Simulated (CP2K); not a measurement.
**GeCl2 (SMILES Cl[Ge]Cl): B3LYP/6-31G(d) (spherical functions)**

What is the energy change on altering one bond length of GeCl2 at B3LYP/6-31G* (spherical functions)? 

The calculation is run with CP2K 2026.2.

1 further run of the same task is left out (it didn't finish).

**1. The system as given**

GeCl2: 3 atoms, total charge 0, spin state singlet. SMILES: `Cl[Ge]Cl`. The shape is that of a PBE0-D4/def2-TZVP optimisation.

Bond lengths: Cl1–Ge2 2.182 Å, Ge2–Cl3 2.182 Å. Angles: Cl1–Ge2–Cl3 100.0°.

**2. The energy at B3LYP/6-31G(d) (spherical functions)**

Contents of gas.inp:

```
&GLOBAL
   PROJECT gas
   RUN_TYPE ENERGY
   PRINT_LEVEL MEDIUM
&END GLOBAL

&FORCE_EVAL
   METHOD QS
   &DFT
      BASIS_SET_FILE_NAME ./6_31gs.basis
      POTENTIAL_FILE_NAME POTENTIAL
      &QS
         METHOD GAPW
         EPS_DEFAULT 1.0E-10
      &END QS
      &MGRID
         CUTOFF 280
         REL_CUTOFF 50
         NGRIDS 4
      &END MGRID
      &POISSON
         PERIODIC NONE
         POISSON_SOLVER MULTIPOLE
      &END POISSON
      &SCF
         SCF_GUESS ATOMIC
         EPS_SCF 1.0E-07
         MAX_SCF 80
         ADDED_MOS 5
         &DIAGONALIZATION
            ALGORITHM STANDARD
         &END DIAGONALIZATION
         &MIXING
            METHOD DIRECT_P_MIXING
            ALPHA 0.4
         &END MIXING
      &END SCF
      &XC
         &XC_FUNCTIONAL
            &HYB_GGA_XC_B3LYP
            &END HYB_GGA_XC_B3LYP
         &END XC_FUNCTIONAL
         &HF
            FRACTION 0.2
            &SCREENING
               EPS_SCHWARZ 1.0E-10
            &END SCREENING
            &MEMORY
               MAX_MEMORY 1050
            &END MEMORY
         &END HF
      &END XC
      &PRINT
         &MOMENTS
            PERIODIC F
            REFERENCE COM
            MAX_MOMENT 1
         &END MOMENTS
         &MO ON
            ENERGIES T
            OCCUPATION_NUMBERS T
            NDIGITS 6
            &EACH
               QS_SCF 0
            &END EACH
            ADD_LAST NUMERIC
         &END MO
         &LOWDIN ON
         &END LOWDIN
         &HIRSHFELD OFF
         &END HIRSHFELD
      &END PRINT
   &END DFT
   &SUBSYS
      &CELL
         ABC 7.9 10.3 8.3
         PERIODIC NONE
      &END CELL
      &COORD
         Cl    -0.065420    -1.681680     0.422740
         Ge    -0.421210     0.067170    -0.832020
         Cl     0.486630     1.614500     0.409270
      &END COORD
      &TOPOLOGY
         &CENTER_COORDINATES
         &END CENTER_COORDINATES
      &END TOPOLOGY
      &KIND Cl
         BASIS_SET 6-31Gs
         POTENTIAL ALL
         LEBEDEV_GRID 194
         RADIAL_GRID 100
      &END KIND
      &KIND Ge
         BASIS_SET 6-31Gs
         POTENTIAL ALL
         LEBEDEV_GRID 194
         RADIAL_GRID 100
      &END KIND
   &END SUBSYS
&END FORCE_EVAL
```

Command:

```bash
$ OMP_NUM_THREADS=1 cp2k.psmp -i gas.inp > gas.out 2>&1
```

What it wrote:

```text
CP2K| version string:                                       CP2K version 2026.2
[...]
 GLOBAL| Method name                                                        CP2K
[...]
 GLOBAL| Run type                                                         ENERGY
[...]
 DFT| Spin restricted Kohn-Sham (RKS) calculation                            RKS
 DFT| Multiplicity                                                             1
[...]
 DFT| Charge                                                                   0
[...]
 FUNCTIONAL| HYB_GGA_XC_B3LYP:
[...]
 QS| Method:                                                                GAPW
[...]
 QS| Density cutoff [a.u.]:                                                140.0
[...]
 QS| Relative density cutoff [a.u.]:                                        25.0
[...]
                             - Atoms:                                          3
[...]
                             - Spherical basis functions:                     68
[...]
 Number of electrons:                                                         66
[...]
     1 P_Mix/Diag. 0.40E+00    8.3     0.26156135     -2997.3846617491 -3.00E+03
[...]
    13 DIIS/Diag.  0.91E-07    1.9     0.00000007     -2997.2408227985 -4.55E-13
  *** SCF run converged in    13 steps ***
[...]
  Overlap energy of the core charge distribution:               0.00000031629945
  Self energy of the core charge distribution:               -932.62016163869862
  Core Hamiltonian energy:                                  -2234.87857519037743
  Hartree energy:                                             134.31858717626079
  Exchange-correlation energy:                                -17.09879035939627
  Hartree-Fock Exchange energy:                               -26.49764630261055
[...]
                     Mulliken Population Analysis
 #  Atom  Element  Kind  Atomic population                           Net charge
       1     Cl       1         17.179531                             -0.179531
       2     Ge       2         31.640611                              0.359389
       3     Cl       1         17.179857                             -0.179857
 # Total charge                             66.000000                 -0.000000
[...]
  Dipole moment [Debye]
    X= -0.9557462E+00 Y=  0.1536788E+00 Z= -0.1881679E+01  Total=      2.1160778
 ENERGY| Total FORCE_EVAL ( QS ) energy [hartree]          -2997.240822798547924
[...]
```

Wall time 34 s (1 thread of Intel Xeon at 2.70GHz, shared host); peak memory 0.51 GiB.

**3. The distorted shape**

Contents of molecule.xyz:

```xyz
3

Cl     0.219208    -3.080741     1.426534
Ge    -0.421210     0.067170    -0.832020
Cl     0.486630     1.614500     0.409270
```

Contents of gas.inp:

```
&GLOBAL
  PROJECT_NAME gas
  RUN_TYPE ENERGY
  PRINT_LEVEL MEDIUM
&END
&FORCE_EVAL
  METHOD QS
  &DFT
    BASIS_SET_FILE_NAME ./6_31gs.basis
    POTENTIAL_FILE_NAME POTENTIAL
    &QS
      METHOD GAPW
      EPS_DEFAULT 1.0E-10
    &END
    &MGRID
      CUTOFF 280
      REL_CUTOFF 50
      NGRIDS 4
    &END
    &POISSON
      PERIODIC NONE
      POISSON_SOLVER MULTIPOLE
    &END
    &SCF
      SCF_GUESS ATOMIC
      EPS_SCF 1.0E-07
      MAX_SCF 150
      ADDED_MOS 3
      &DIAGONALIZATION
        ALGORITHM STANDARD
      &END
      &MIXING
        METHOD DIRECT_P_MIXING
        ALPHA 0.4
      &END
    &END
    &XC
      &XC_FUNCTIONAL
        &HYB_GGA_XC_B3LYP
        &END
      &END
      &HF
        FRACTION 0.2
        &SCREENING
          EPS_SCHWARZ 1.0E-10
        &END
        &MEMORY
          MAX_MEMORY 1050
        &END
      &END
    &END
    &PRINT
      &MOMENTS
        PERIODIC F
        REFERENCE COM
        MAX_MOMENT 1
      &END
      &MO ON
        ENERGIES T
        OCCUPATION_NUMBERS T
        NDIGITS 6
        &EACH
          QS_SCF 0
        &END
        ADD_LAST NUMERIC
      &END
      &LOWDIN ON
      &END
      &HIRSHFELD OFF
      &END
      &MO_MOLDEN ON
        NDIGITS 8
      &END
    &END
  &END
  &SUBSYS
    &CELL
      ABC 7.9 11.7 9.3
      PERIODIC NONE
    &END
    &TOPOLOGY
      COORD_FILE_NAME molecule.xyz
      COORD_FILE_FORMAT XYZ
      &CENTER_COORDINATES
      &END
    &END
    &KIND Cl
      BASIS_SET 6-31Gs
      POTENTIAL ALL
      LEBEDEV_GRID 194
      RADIAL_GRID 100
    &END
    &KIND Ge
      BASIS_SET 6-31Gs
      POTENTIAL ALL
      LEBEDEV_GRID 194
      RADIAL_GRID 100
    &END
  &END
&END
```

Command:

```bash
$ OMP_NUM_THREADS=1 cp2k.psmp -i gas.inp > gas.out 2>&1
```

What it wrote:

```text
CP2K| version string:                                       CP2K version 2026.2
[...]
 GLOBAL| Method name                                                        CP2K
[...]
 GLOBAL| Run type                                                         ENERGY
[...]
 DFT| Spin restricted Kohn-Sham (RKS) calculation                            RKS
 DFT| Multiplicity                                                             1
[...]
 DFT| Charge                                                                   0
[...]
 FUNCTIONAL| HYB_GGA_XC_B3LYP:
[...]
 QS| Method:                                                                GAPW
[...]
 QS| Density cutoff [a.u.]:                                                140.0
[...]
 QS| Relative density cutoff [a.u.]:                                        25.0
[...]
                             - Atoms:                                          3
[...]
                             - Spherical basis functions:                     68
[...]
 Number of electrons:                                                         66
[...]
     1 P_Mix/Diag. 0.40E+00    8.4     0.29009066     -2997.0929896453 -3.00E+03
[...]
    25 DIIS/Diag.  0.93E-07    2.5     0.00000006     -2997.1285879459  1.82E-12
  *** SCF run converged in    25 steps ***
[...]
  Overlap energy of the core charge distribution:               0.00000015824060
  Self energy of the core charge distribution:               -932.62016163869862
  Core Hamiltonian energy:                                  -2235.07623061075856
  Hartree energy:                                             134.59795234500677
  Exchange-correlation energy:                                -17.00582768497832
  Hartree-Fock Exchange energy:                               -26.46282433623863
[...]
                     Mulliken Population Analysis
 #  Atom  Element  Kind  Atomic population                           Net charge
       1     Cl       1         17.491236                             -0.491236
       2     Ge       2         31.435306                              0.564694
       3     Cl       1         17.073458                             -0.073458
 # Total charge                             66.000000                 -0.000000
[...]
  Dipole moment [Debye]
    X= -0.1869758E+01 Y=  0.6883483E+01 Z= -0.5823164E+01  Total=      9.2080164
 ENERGY| Total FORCE_EVAL ( QS ) energy [hartree]          -2997.128587945915115
[...]
```

Wall time 70 s (1 thread of Intel Xeon at 2.70GHz, shared host); peak memory 0.56 GiB.

**4. What came out**

At B3LYP/6-31G* (spherical functions):

```
                                                           quantity           value
                                          first shape: total energy  -2997.24082 Eh
                                         first shape: dipole moment          2.12 D
                                           first shape: HOMO energy        -7.83 eV
                                           first shape: LUMO energy        -3.21 eV
                                         first shape: HOMO–LUMO gap         4.62 eV
                                      distorted shape: total energy  -2997.12859 Eh
                                     distorted shape: dipole moment          9.21 D
                                       distorted shape: HOMO energy        -6.18 eV
                                       distorted shape: LUMO energy        -4.98 eV
                                     distorted shape: HOMO–LUMO gap         1.20 eV
energy change with the Cl1–Ge2 bond stretched from 2.182 to 3.927 Å        3.054 eV
```

One bond (distorted shape) is far stretched, which a spin-restricted single reference describes badly; a broken-symmetry solution may lie lower. With the Cl1–Ge2 bond stretched from 2.182 to 3.927 Å the energy rises by 3.05 eV (70 kcal/mol). The first shape isn't relaxed at this level, so the change isn't measured from a minimum. A restricted reference can't describe the breaking bond well at this length.
